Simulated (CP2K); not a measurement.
# SnF3 (SMILES [F][Sn]([F])[F]) at PM6

Aim: the vertical electron affinity of SnF3 at PM6, from 2 runs. 

Program for the calculation: CP2K 2026.2.

### Step 1. The molecule

SnF3: 4 atoms, total charge 0, spin state doublet. As SMILES, `[F][Sn]([F])[F]`. The shape comes from GFN2-xTB, which is rough for such elements, and wasn't checked as a minimum.

Bond lengths: F1–Sn2 2.183 Å, Sn2–F3 2.182 Å, Sn2–F4 2.184 Å. Angles: F1–Sn2–F3 117.0°, F1–Sn2–F4 117.0°, F3–Sn2–F4 116.9°.

### Step 2. Energy and gradient at PM6

molecule.pdb

```
HETATM    1 F    MOL A   1      -1.002  -1.765   0.715  1.00  0.00           F
HETATM    2 Sn   MOL A   1       0.259  -0.105   0.067  1.00  0.00          SN
HETATM    3 F    MOL A   1       0.243   1.693   1.303  1.00  0.00           F
HETATM    4 F    MOL A   1       0.500   0.176  -2.085  1.00  0.00           F
END
```

job.inp

```
&GLOBAL
  PROJECT_NAME job
  RUN_TYPE ENERGY_FORCE
  PRINT_LEVEL MEDIUM
&END GLOBAL
&FORCE_EVAL
  METHOD QS
  &DFT
    CHARGE 0
    MULTIPLICITY 2
    SPIN_POLARIZED T
    &QS
      METHOD PM6
      EPS_DEFAULT 1.0E-10
      &SE
        &COULOMB
          CUTOFF [angstrom] 50
          RC_RANGE [angstrom] 0
        &END COULOMB
        &EXCHANGE
          CUTOFF [angstrom] 50
          RC_RANGE [angstrom] 0
        &END EXCHANGE
      &END SE
    &END QS
    &POISSON
      PERIODIC NONE
      POISSON_SOLVER ANALYTIC
    &END POISSON
    &SCF
      SCF_GUESS ATOMIC
      EPS_SCF 1.0E-07
      MAX_SCF 80
      ADDED_MOS 8
      &DIAGONALIZATION
        ALGORITHM STANDARD
      &END DIAGONALIZATION
      &MIXING
        METHOD DIRECT_P_MIXING
        ALPHA 0.4
      &END MIXING
    &END SCF
    &PRINT
      &MOMENTS
        PERIODIC F
        REFERENCE COM
        MAX_MOMENT 1
      &END MOMENTS
      &MO ON
        ENERGIES T
        OCCUPATION_NUMBERS T
        NDIGITS 6
        &EACH
          QS_SCF 0
        &END EACH
        ADD_LAST NUMERIC
      &END MO
      &HIRSHFELD OFF
      &END HIRSHFELD
    &END PRINT
  &END DFT
  &SUBSYS
    &CELL
      ABC [angstrom] 9.5 11.5 11.4
      PERIODIC NONE
    &END CELL
    &TOPOLOGY
      COORD_FILE_NAME molecule.pdb
      COORD_FILE_FORMAT PDB
      CONN_FILE_FORMAT OFF
      &CENTER_COORDINATES
      &END CENTER_COORDINATES
    &END TOPOLOGY
  &END SUBSYS
  &PRINT
    &FORCES ON
    &END FORCES
  &END PRINT
&END FORCE_EVAL
```

Command:

```sh
$ OMP_NUM_THREADS=1 cp2k.psmp -i job.inp > job.out 2>&1
```

Output:

```text
CP2K| version string:                                       CP2K version 2026.2
[...]
 GLOBAL| Method name                                                        CP2K
[...]
 GLOBAL| Run type                                                   ENERGY_FORCE
[...]
 *** WARNING in qs_environment.F:2191 :: More ADDED_MOs requested for beta ***
 *** spin than available.                                                  ***
 *** WARNING in qs_environment.F:2210 :: More added MOs requested than     ***
 *** available. The full set of unoccupied MOs will be used. Use           ***
 *** 'ADDED_MOS -1' to always use all available MOs and to get rid of this ***
[...]
                             - Atoms:                                          4
[...]
                             - Spherical basis functions:                     16
[...]
 Number of electrons:                                                         13
[...]
     1 P_Mix/Diag. 0.40E+00    0.0     0.49984126       -52.3463537084 -5.23E+01
[...]
    22 DIIS/Diag.  0.52E-07    0.0     0.00000008       -54.6658168223 -7.82E-14
  *** SCF run converged in    22 steps ***
  Core-core repulsion energy [eV]:                           1008.65965465621355
  Core Hamiltonian energy [eV]:                             -2568.78705828481861
  Two-electron integral energy [eV]:                          145.18975649124135
  Electronic energy [eV]:                                   -2496.19218003919786
  Total energy [eV]:                                        -1487.53252538298443
  Atomic reference energy [eV]:                              1481.40049717056831
  Heat of formation [kcal/mol]:                              -141.40794110270326
[...]
 SE_DIPOLE| Moment [Debye]         -2.29552188       0.92580879      -0.59835130
 SE_DIPOLE| Derivative [a.u.]       0.00000000       0.00000000       0.00000000
 ENERGY| Total FORCE_EVAL ( QS ) energy [hartree]            -54.665816822270145
 FORCES| Atomic forces [hartree/bohr]
 FORCES|   Atom     x               y               z               |f|
 FORCES|      1  3.36675009E-02  4.60904358E-02 -1.80850148E-02   5.98740065E-02
 FORCES|      2 -2.54114238E-02  1.01854519E-02 -6.77860839E-03   2.82034292E-02
 FORCES|      3 -5.91195568E-04 -4.89403664E-02 -3.41763021E-02   5.96952979E-02
 FORCES|      4 -7.66488156E-03 -7.33552130E-03  5.90399253E-02   5.99856071E-02
 FORCES| Sum     2.77555756E-17 -1.11022302E-16  4.99600361E-16
 FORCES| Total atomic force                                       5.12539603E-16
[...]
```

It took 0.88 s on 1 thread of AMD EPYC 9R45 (Zen 5), shared host; peak memory 0.19 GiB.

### Step 3. The singlet anion

molecule.pdb is that of step 2.

run.inp

```
&GLOBAL
    PROJECT_NAME run
    RUN_TYPE ENERGY_FORCE
    PRINT_LEVEL MEDIUM
&END GLOBAL

&FORCE_EVAL
    METHOD QUICKSTEP
    &DFT
        CHARGE -1
        &QS
            METHOD PM6
            EPS_DEFAULT 1.0E-10
            &SE
                &COULOMB
                    CUTOFF [angstrom] 50
                    RC_RANGE [angstrom] 0
                &END COULOMB
                &EXCHANGE
                    CUTOFF [angstrom] 50
                    RC_RANGE [angstrom] 0
                &END EXCHANGE
            &END SE
        &END QS
        &POISSON
            PERIODIC NONE
            POISSON_SOLVER ANALYTIC
        &END POISSON
        ! self-consistent field
        &SCF
            SCF_GUESS ATOMIC
            EPS_SCF 1.0E-07
            MAX_SCF 150
            ADDED_MOS 8
            &DIAGONALIZATION
                ALGORITHM STANDARD
            &END DIAGONALIZATION
            &MIXING
                METHOD DIRECT_P_MIXING
                ALPHA 0.4
            &END MIXING
        &END SCF
        &PRINT
            &MOMENTS
                PERIODIC F
                REFERENCE COM
                MAX_MOMENT 1
            &END MOMENTS
            &MO ON
                ENERGIES T
                OCCUPATION_NUMBERS T
                NDIGITS 6
                &EACH
                    QS_SCF 0
                &END EACH
                ADD_LAST NUMERIC
            &END MO
            &HIRSHFELD OFF
            &END HIRSHFELD
        &END PRINT
    &END DFT
    &SUBSYS
        ! vacuum box
        &CELL
            ABC 9.5 11.5 11.4
            PERIODIC NONE
        &END CELL
        &TOPOLOGY
            COORD_FILE_NAME molecule.pdb
            COORD_FILE_FORMAT PDB
            CONN_FILE_FORMAT OFF
            &CENTER_COORDINATES
            &END CENTER_COORDINATES
        &END TOPOLOGY
    &END SUBSYS
    &PRINT
        &FORCES ON
        &END FORCES
    &END PRINT
&END FORCE_EVAL
```

Command:

```sh
$ OMP_NUM_THREADS=1 cp2k.psmp run.inp > run.out
```

Output:

```text
CP2K| version string:                                       CP2K version 2026.2
[...]
 GLOBAL| Method name                                                        CP2K
[...]
 GLOBAL| Run type                                                   ENERGY_FORCE
[...]
 *** WARNING in qs_environment.F:2210 :: More added MOs requested than     ***
 *** available. The full set of unoccupied MOs will be used. Use           ***
 *** 'ADDED_MOS -1' to always use all available MOs and to get rid of this ***
[...]
                             - Atoms:                                          4
[...]
                             - Spherical basis functions:                     16
[...]
 Number of electrons:                                                         26
[...]
     1 P_Mix/Diag. 0.40E+00    0.0     1.01974666       -52.8766542292 -5.29E+01
[...]
    17 DIIS/Diag.  0.56E-07    0.0     0.00000008       -54.7993591818 -1.49E-13
  *** SCF run converged in    17 steps ***
  Core-core repulsion energy [eV]:                           1008.65965465621355
  Core Hamiltonian energy [eV]:                             -2624.97643509858926
  Two-electron integral energy [eV]:                          250.30076530607181
  Electronic energy [eV]:                                   -2499.82605244555316
  Total energy [eV]:                                        -1491.16639778933995
  Atomic reference energy [eV]:                              1481.40049717056831
  Heat of formation [kcal/mol]:                              -225.20703618386750
[...]
 SE_DIPOLE| Moment [Debye]         -0.89659970       0.35701218      -0.24197584
 SE_DIPOLE| Derivative [a.u.]       0.00000000       0.00000000       0.00000000
 ENERGY| Total FORCE_EVAL ( QS ) energy [hartree]            -54.799359181802863
 FORCES| Atomic forces [hartree/bohr]
 FORCES|   Atom     x               y               z               |f|
 FORCES|      1  7.75244978E-03  2.44751169E-02 -1.03575690E-02   2.76841301E-02
 FORCES|      2  1.16968008E-02 -4.80405754E-03  2.75500985E-03   1.29415686E-02
 FORCES|      3 -8.09311234E-03 -1.94252540E-02 -1.77657541E-02   2.75401703E-02
 FORCES|      4 -1.13561382E-02 -2.45805294E-04  2.53683132E-02   2.77952084E-02
 FORCES| Sum     5.55111512E-17  2.49800181E-16 -3.33066907E-16
 FORCES| Total atomic force                                       4.20018074E-16
[...]
```

It took 0.86 s on 1 thread of AMD EPYC 9R45 (Zen 5), shared host; peak memory 0.19 GiB.

### Step 4. What came out

Level: PM6.

```
                                                quantity            value
                              doublet SnF3: total energy     -54.66582 Eh
                             doublet SnF3: dipole moment           2.55 D
        doublet SnF3: HOMO energy (highest over α and β)         -9.84 eV
         doublet SnF3: LUMO energy (lowest over α and β)         -3.59 eV
 doublet SnF3: heat of formation at this unrelaxed shape  -141.4 kcal/mol
                  doublet SnF3: largest force on an atom       3.085 eV/Å
                             singlet anion: total energy     -54.79936 Eh
                              singlet anion: HOMO energy         -3.68 eV
                              singlet anion: LUMO energy          3.59 eV
                            singlet anion: HOMO–LUMO gap          7.28 eV
singlet anion: heat of formation at this unrelaxed shape  -225.2 kcal/mol
                 singlet anion: largest force on an atom       1.429 eV/Å
       vertical electron affinity (to the singlet anion)         3.634 eV
```

At fixed nuclei the extra electron is bound by 3.63 eV (84 kcal/mol). The largest force (doublet SnF3) is 3.08 eV/Å: the shape isn't a stationary point for this species at this level. A minimal valence basis can't be trusted even for the sign of an electron affinity.
